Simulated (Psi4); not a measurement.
# Si4H10 (SMILES [SiH3][SiH]([SiH3])[SiH3]) at B3LYP/6-31G(d) (Cartesian functions), part 2 of 2

Psi4 1.11.

## 3. The doublet cation: the energy at UB3LYP/6-31G(d) (Cartesian functions)

File h10si4.xyz:

```xyz
14
H10Si4
Si    -1.586600     0.449770    -1.468220
Si    -0.437700    -0.033320     0.509060
Si     1.124000     1.651140     0.941090
Si     0.660040    -2.085920     0.297480
H     -2.588800    -0.607930    -1.768740
H     -2.287510     1.758070    -1.365710
H     -0.615640     0.517850    -2.593590
H     -1.409520    -0.107160     1.639330
H      2.091010     1.722300    -0.187470
H      1.875310     1.366450     2.193260
H      0.452630     2.971990     1.075490
H      1.404530    -2.417500     1.542160
H      1.628750    -2.008150    -0.829180
H     -0.310500    -3.177580     0.015050
```

File calc.py:

```python
import psi4

psi4.set_memory(2200000000)
psi4.set_num_threads(1)
psi4.set_output_file('run.log', False)

with open('h10si4.xyz') as f:
    atoms = ''.join(f.readlines()[2:])
m = psi4.geometry('1 2\n' + atoms + 'symmetry c1')

options = {'reference': 'uks', 'puream': False, 'e_convergence': 1e-09, 'd_convergence': 1e-08, 'scf_type': 'pk', 'dft_radial_points': 99, 'dft_spherical_points': 590, 'maxiter': 100}
psi4.set_options(options)

energy_value, wavefunction = psi4.energy('b3lyp/6-31G*', return_wfn=True)
psi4.oeprop(wavefunction, 'DIPOLE', 'QUADRUPOLE', 'MAYER_INDICES')
print('E =', round(energy_value, 9))
```

Run with:

```sh
$ python calc.py
```

run.log:

```text
h
    h
    h

    -----------------------------------------------------------------------

    Memory:     2.0 GiB
    Threads:    1
                ecpint, einsums, f̶o̶r̶t̶e̶, gauxc, gcp, g̶d̶m̶a̶, geometric, g̶p̶u̶_̶d̶f̶c̶c̶,
                i̶n̶t̶e̶g̶r̶a̶t̶o̶r̶x̶x̶, i̶p̶i̶, libefp, m̶d̶i̶, m̶p̶2̶d̶, m̶r̶c̶c̶, ooo,
                o̶p̶e̶n̶f̶e̶r̶m̶i̶o̶n̶p̶s̶i̶4̶, pcmsolver, p̶s̶i̶4̶f̶o̶c̶k̶c̶i̶, p̶s̶i̶x̶a̶s̶,
                p̶y̶e̶i̶n̶s̶u̶m̶s̶, r̶e̶s̶p̶, s̶i̶m̶i̶n̶t̶, s̶n̶s̶m̶p̶2̶,
                v̶2̶r̶d̶m̶_̶c̶a̶s̶s̶c̶f̶

   => Loading Basis Set <=

    Name: 6-31G*
    Role: ORBITAL
    Keyword: BASIS

         ---------------------------------------------------------
                                   SCF
                              UKS Reference
                        1 Threads,   2098 MiB Core
         ---------------------------------------------------------

  ==> Geometry <==

    Molecular point group: c1
    Full point group: C1

    Geometry (in Angstrom), charge = 1, multiplicity = 2:

       Center              X                  Y                   Z               Mass
    ------------   -----------------  -----------------  -----------------  -----------------
         SI          -1.533482440283     0.453822380837    -1.529993067554    27.976926534650
         SI          -0.384582440283    -0.029267619163     0.447286932446    27.976926534650
         SI           1.177117559717     1.655192380837     0.879316932446    27.976926534650
[... 10 lines of this table left out ...]
         H           -0.257382440283    -3.173527619163    -0.046723067554     1.007825032230

  Running in c1 symmetry.

  Rotational constants: A =      0.06296  B =      0.06295  C =      0.03484 [cm^-1]
  Rotational constants: A =   1887.35063  B =   1887.27211  C =   1044.61722 [MHz]
  Nuclear repulsion =  328.836297667382325

  Charge       = 1
  Multiplicity = 2
  Electrons    = 65
  Nalpha       = 33
  Nbeta        = 32

  ==> Algorithm <==

  SCF Algorithm Type is PK.
  DIIS enabled.
  MOM disabled.
  Fractional occupation disabled.
  Guess Type is SAD.
  Energy threshold   = 1.00e-09
  Density threshold  = 1.00e-08
  Integral threshold = 1.00e-12

  ==> Primary Basis <==

  Basis Set: 6-31G*
    Blend: 6-31G*
    Number of shells: 52
    Number of basis functions: 96
    Number of Cartesian functions: 96
    Spherical Harmonics?: false
    Max angular momentum: 2

  ==> DFT Potential <==

   => LibXC <=

    Version 7.1.2

   => Composite Functional: B3LYP <=

    B3LYP Hyb-GGA Exchange-Correlation Functional

    Deriv               =              1
    GGA                 =           TRUE
    Meta                =          FALSE

    Exchange Hybrid     =           TRUE
    MP2 Hybrid          =          FALSE

   => Exchange Functionals <=

    0.0800   Slater exchange
    0.7200         Becke 88

   => Exact (HF) Exchange <=

    0.2000               HF

   => Correlation Functionals <=

    0.1900   Vosko, Wilk & Nusair (VWN5_RPA)
    0.8100   Lee, Yang & Parr

   => LibXC Density Thresholds  <==

    XC_HYB_GGA_XC_B3LYP:  1.00E-15

   => Molecular Quadrature <=

    Radial Scheme          =       TREUTLER
    Pruning Scheme         =           NONE
    Nuclear Scheme         =       TREUTLER

    Blocking Scheme        =         OCTREE
    BS radius alpha        =              1
    Pruning alpha          =              1
    Radial Points          =             99
    Spherical Points       =            590
    Total Points           =         768639
    Total Blocks           =           5354
    Max Points             =            256
    Max Functions          =             93
    Weights Tolerance      =       1.00E-15

  ==> Integral Setup <==

  Using in-core PK algorithm.
   Calculation information:
      Number of atoms:                  14
      Number of AO shells:              52
      Number of primitives:            148
      Number of atomic orbitals:        96
      Number of basis functions:        96

      Integral cutoff                 1.00e-12
      Number of threads:                 1

  Performing in-core PK
  Using 21682992 doubles for integral storage.
  We computed 768687 shell quartets total.
  Whereas there are 950131 unique shell quartets.

  ==> DiskJK: Disk-Based J/K Matrices <==

    J tasked:                  Yes
    K tasked:                  Yes
    wK tasked:                  No
    Memory [MiB]:              648
    Schwarz Cutoff:          1E-12

  Cached 50.0% of DFT collocation blocks in 0.790 [GiB].

  Minimum eigenvalue in the overlap matrix is 4.3164875618E-03.
  Reciprocal condition number of the overlap matrix is 6.8419846858E-04.
    Using symmetric orthogonalization.

  ==> Pre-Iterations <==

  SCF Guess: Superposition of Atomic Densities via on-the-fly atomic UHF (no occupation information).

   -------------------------
    Irrep   Nso     Nmo
   -------------------------
     A         96      96
   -------------------------
    Total      96      96
   -------------------------

  ==> Iterations <==

                        Total Energy        Delta E     RMS |[F,P]|

   @UKS iter SAD: -1163.26769266439214   -1.16327e+03   0.00000e+00
   @UKS iter   1: -1163.58814113615381   -3.20448e-01   2.34956e-03 ADIIS/DIIS
   @UKS iter   2: -1163.61445248281325   -2.63113e-02   1.40482e-03 ADIIS/DIIS
   @UKS iter   3: -1163.62788568470478   -1.34332e-02   3.38169e-04 ADIIS/DIIS
   @UKS iter   4: -1163.62880363890486   -9.17954e-04   9.38168e-05 DIIS
   @UKS iter   5: -1163.62888342921610   -7.97903e-05   3.51832e-05 DIIS
   @UKS iter   6: -1163.62889650296734   -1.30738e-05   1.04082e-05 DIIS
   @UKS iter   7: -1163.62890095702596   -4.45406e-06   8.49290e-06 DIIS
   @UKS iter   8: -1163.62890374748645   -2.79046e-06   6.56993e-06 DIIS
   @UKS iter   9: -1163.62890830169999   -4.55421e-06   7.12215e-06 DIIS
   @UKS iter  10: -1163.62890922382167   -9.22122e-07   7.02941e-06 DIIS
   @UKS iter  11: -1163.62892645693182   -1.72331e-05   7.19880e-06 DIIS
   @UKS iter  12: -1163.62893429718383   -7.84025e-06   6.45535e-06 DIIS
   @UKS iter  13: -1163.62894363466648   -9.33748e-06   5.21124e-06 DIIS
   @UKS iter  14: -1163.62895814927106   -1.45146e-05   1.02117e-05 DIIS
   @UKS iter  15: -1163.62895812520605    2.40650e-08   3.60221e-06 DIIS
   @UKS iter  16: -1163.62895995280792   -1.82760e-06   5.64389e-06 DIIS
   @UKS iter  17: -1163.62896028943442   -3.36626e-07   2.45757e-06 DIIS
   @UKS iter  18: -1163.62896035349127   -6.40568e-08   3.23772e-07 DIIS
   @UKS iter  19: -1163.62896036277971   -9.28844e-09   2.98474e-07 DIIS
   @UKS iter  20: -1163.62896036505117   -2.27146e-09   4.69127e-08 DIIS
   @UKS iter  21: -1163.62896036504662    4.54747e-12   3.69350e-08 DIIS
   @UKS iter  22: -1163.62896036507959   -3.29692e-11   4.93125e-09 DIIS
  Energy and wave function converged.

  ==> Post-Iterations <==

   Electrons on quadrature grid:
      Nalpha   =   33.0000019793 ; deviation = 1.979e-06
      Nbeta    =   32.0000020658 ; deviation = 2.066e-06
      Ntotal   =   65.0000040451 ; deviation = 4.045e-06

   @Spin Contamination Metric:   4.212784656E-03
   @S^2 Expected:                7.500000000E-01
   @S^2 Observed:                7.542127847E-01
   @S   Expected:                5.000000000E-01
   @S   Observed:                5.000000000E-01

    Orbital Energies [Eh]
    ---------------------

    Alpha Occupied:

       1A    -66.339965     2A    -66.339146     3A    -66.303112
       4A    -66.303101     5A     -5.494291     6A     -5.494156
       7A     -5.458184     8A     -5.458163     9A     -3.857682
[... 7 lines of this table left out ...]
      31A     -0.509006    32A     -0.496727    33A     -0.474292

    Alpha Virtual:

      34A     -0.190354    35A     -0.186620    36A     -0.178697
      37A     -0.160908    38A     -0.150346    39A     -0.145034
      40A     -0.092203    41A     -0.080078    42A     -0.071448
[... 17 lines of this table left out ...]
      94A      2.710207    95A      2.732219    96A      2.774576

    Beta Occupied:

       1A    -66.338687     2A    -66.337609     3A    -66.302781
       4A    -66.302771     5A     -5.492726     6A     -5.492616
       7A     -5.457829     8A     -5.457808     9A     -3.852225
[... 7 lines of this table left out ...]
      31A     -0.500652    32A     -0.465212

    Beta Virtual:

      33A     -0.424962    34A     -0.179869    35A     -0.176941
      36A     -0.170726    37A     -0.153727    38A     -0.144772
      39A     -0.143124    40A     -0.084700    41A     -0.078045
[... 17 lines of this table left out ...]
      93A      2.592624    94A      2.714390    95A      2.733670
      96A      2.778594

    Final Occupation by Irrep:
              A
    DOCC [    32 ]
    SOCC [     1 ]
    NA   [    33 ]
    NB   [    32 ]

  @UKS Final Energy: -1163.62896036507959

   => Energetics <=

    Nuclear Repulsion Energy =            328.8362976673823255
    One-Electron Energy =               -2253.9400619737707530
    Two-Electron Energy =                 831.6813054963241711
    DFT Exchange-Correlation Energy =     -70.2065015550154925
    Empirical Dispersion Energy =           0.0000000000000000
    VV10 Nonlocal Energy =                  0.0000000000000000
    Total Energy =                      -1163.6289603650795925

  UHF NO Occupations:
  HONO-2 :   31  A 1.9996235
  HONO-1 :   32  A 1.9988946
  HONO-0 :   33  A 1.0000000
  LUNO+0 :   34  A 0.0011054
  LUNO+1 :   35  A 0.0003765
  LUNO+2 :   36  A 0.0002602
  LUNO+3 :   37  A 0.0001415

Computation Completed

Properties will be evaluated at   0.000000,   0.000000,   0.000000 [a0]

Properties computed using the SCF density matrix

 Multipole Moments:

 ------------------------------------------------------------------------------------
     Multipole            Electronic (a.u.)      Nuclear  (a.u.)        Total (a.u.)
 ------------------------------------------------------------------------------------

 L = 1.  Multiply by 2.5417464519 to convert [e a0] to [Debye]
 Dipole X            :         -1.1002284            0.7225915           -0.3776370
 Dipole Y            :          0.0195945            0.0551368            0.0747313
 Dipole Z            :          0.6780186           -0.8403281           -0.1623095
 Magnitude           :                                                    0.4177784

 ------------------------------------------------------------------------------------

	total time  =         51 seconds =       0.85 minutes

Properties will be evaluated at   0.000000,   0.000000,   0.000000 [a0]
OEProp: No title given, name of density matrix used for the following properties is 'SCF alpha density'

 Multipole Moments:

 ------------------------------------------------------------------------------------
     Multipole            Electronic (a.u.)      Nuclear  (a.u.)        Total (a.u.)
 ------------------------------------------------------------------------------------

 L = 1.  Multiply by 2.5417464519 to convert [e a0] to [Debye]
 Dipole X            :         -1.1002284            0.7225915           -0.3776370
 Dipole Y            :          0.0195945            0.0551368            0.0747313
 Dipole Z            :          0.6780186           -0.8403281           -0.1623095
 Magnitude           :                                                    0.4177784

 L = 2.  Multiply by 1.3450342976 to convert [e a0^2] to [Debye ang]
 Quadrupole XX       :       -350.4685888          316.6870720          -33.7815168
 Quadrupole XY       :         12.8920279          -13.8421610           -0.9501331
 Quadrupole XZ       :       -205.9765410          211.5075811            5.5310401
[... 5 lines of this table left out ...]
 Traceless ZZ        :        102.1224227         -103.0158755           -0.8934528

 ------------------------------------------------------------------------------------

  Mayer Bond Indices:

  Total Bond Index:
  Irrep: 1 Size: 14 x 14

                 1                   2                   3                   4                   5

    1     0.00000000000000     0.64117610821087     0.02120474740515     0.02119226457932     0.92382032656440
    2     0.64117610821087     0.00000000000000     0.81438241138962     0.81444830845998     0.01711473375107
    3     0.02120474740515     0.81438241138962     0.00000000000000     0.03424542156153     0.00421357968996
[... 10 lines of this table left out ...]
   14     0.00008596594990     0.01648663725021     0.00675547856777     0.94603752272127     0.00009312685270

                 6                   7                   8                   9                  10

    1     0.92392942515732     0.93911889802822     0.01165683759474     0.00308683292662     0.01053340033407
    2     0.01700301947238     0.00846469012462     0.92702114504296     0.01514370951957     0.03922989897073
    3     0.00679408926574     0.00199234158927     0.00421846524894     0.93813071728361     0.89861691023018
[... 10 lines of this table left out ...]
   14     0.00007840837207     0.00002095742245     0.00020117880431     0.00002955645197     0.00012557805893

                11                  12                  13                  14

    1     0.00007040109810     0.01052584551352     0.00308371692185     0.00008596594990
    2     0.01648981373466     0.03923694573442     0.01516686957534     0.01648663725021
    3     0.94603221203796     0.00609366554521     0.00042413021762     0.00675547856777
[... 10 lines of this table left out ...]
   14     0.00344425165204     0.00321933092557     0.00414636051015     0.00000000000000

  Alpha Contribution:
  Irrep: 1 Size: 14 x 14

                 1                   2                   3                   4                   5

    1     0.00000000000000     0.45442325830762     0.00320321714326     0.00320411768384     0.47067093698867
    2     0.45442325830762     0.00000000000000     0.43763844214943     0.43762553725079     0.00742117013923
    3     0.00320321714326     0.43763844214943     0.00000000000000     0.00371890678712     0.00429841488703
[... 10 lines of this table left out ...]
   14    -0.00008060695898     0.00672783813362     0.00428204330653     0.47324126401606     0.00006758307665

                 6                   7                   8                   9                  10

    1     0.47068336157934     0.47376620135080     0.00501281158435    -0.00018033922376     0.00354095295879
    2     0.00739631021240     0.00699176123078     0.46213118357764     0.00819409516162     0.00845596215052
    3    -0.00000014664081    -0.00006215397249     0.00265903108803     0.47233833592447     0.46947976952055
[... 10 lines of this table left out ...]
   14     0.00000844176298     0.00000680983286     0.00011184592169     0.00001306569278     0.00000991769930

                11                  12                  13                  14

    1    -0.00008696687882     0.00353869829038    -0.00018700643860    -0.00008060695898
    2     0.00674102007109     0.00845982355474     0.00820242785400     0.00672783813362
    3     0.47323380126416    -0.00006292419929    -0.00011560038271     0.00428204330653
[... 10 lines of this table left out ...]
   14     0.00171831431674     0.00211507780733     0.00229829305637     0.00000000000000

  Beta Contribution:
  Irrep: 1 Size: 14 x 14

                 1                   2                   3                   4                   5

    1     0.00000000000000     0.18675284990324     0.01800153026189     0.01798814689548     0.45314938957573
    2     0.18675284990324     0.00000000000000     0.37674396924018     0.37682277120919     0.00969356361184
    3     0.01800153026189     0.37674396924018     0.00000000000000     0.03052651477442    -0.00008483519707
[... 10 lines of this table left out ...]
   14     0.00016657290889     0.00975879911659     0.00247343526124     0.47279625870520     0.00002554377605

                 6                   7                   8                   9                  10

    1     0.45324606357798     0.46535269667742     0.00664402601039     0.00326717215037     0.00699244737528
    2     0.00960670925998     0.00147292889384     0.46488996146532     0.00694961435795     0.03077393682022
    3     0.00679423590655     0.00205449556176     0.00155943416091     0.46579238135914     0.42913714070963
[... 10 lines of this table left out ...]
   14     0.00006996660909     0.00001414758959     0.00008933288262     0.00001649075919     0.00011566035962

                11                  12                  13                  14

    1     0.00015736797692     0.00698714722314     0.00327072336045     0.00016657290889
    2     0.00974879366357     0.03077712217968     0.00696444172134     0.00975879911659
    3     0.47279841077381     0.00615658974449     0.00053973060033     0.00247343526124
[... 10 lines of this table left out ...]
   14     0.00172593733530     0.00110425311824     0.00184806745378     0.00000000000000

  Atomic Valences:

 #  #
 Irrep: 1
      1:    3.509484770284070
      2:    3.381364291236420
      3:    3.683104170032555
      4:    3.683146131310453
      5:    0.977847039271836
      6:    0.977861693808714
      7:    0.979776416794635
      8:    0.972400521960577
      9:    0.978716497287727
     10:    0.976325603744301
     11:    0.980721619698955
     12:    0.976326376958743
     13:    0.978715198604472
     14:    0.980724353539336
```

The script printed:

```text
E = -1163.628960365
```

It took 52 s on 1 thread of Intel Xeon 6975P-C (Granite Rapids), shared host; peak memory 1.2 GiB.

## 4. Results

The summary covers parts 1 to 2.

At B3LYP/6-31G* (Cartesian functions):

| quantity | value |
| --- | --- |
| singlet Si4H10: total energy | -1163.98391 Eh |
| singlet Si4H10: dipole moment | 0.14 D |
| singlet Si4H10: HOMO energy | -7.73 eV |
| singlet Si4H10: LUMO energy | -0.07 eV |
| singlet Si4H10: HOMO–LUMO gap | 7.66 eV |
| singlet Si4H10: largest force on an atom | 0.109 eV/Å |
| doublet cation: total energy | -1163.62896 Eh |
| doublet cation: HOMO energy (highest over α and β) | -12.66 eV |
| doublet cation: LUMO energy (lowest over α and β) | -11.56 eV |
| doublet cation: ⟨S²⟩ | 0.754 |
| vertical ionisation energy (to the doublet cation) | 9.659 eV |

**Reading.** Removing an electron at fixed nuclei costs 9.66 eV (223 kcal/mol). −ε(HOMO) before ionisation, 7.73 eV, is 1.93 eV below this ionisation energy. Mulliken charges (singlet Si4H10) run from -0.06 on Si2 to +0.19 on Si3; they depend strongly on the basis.
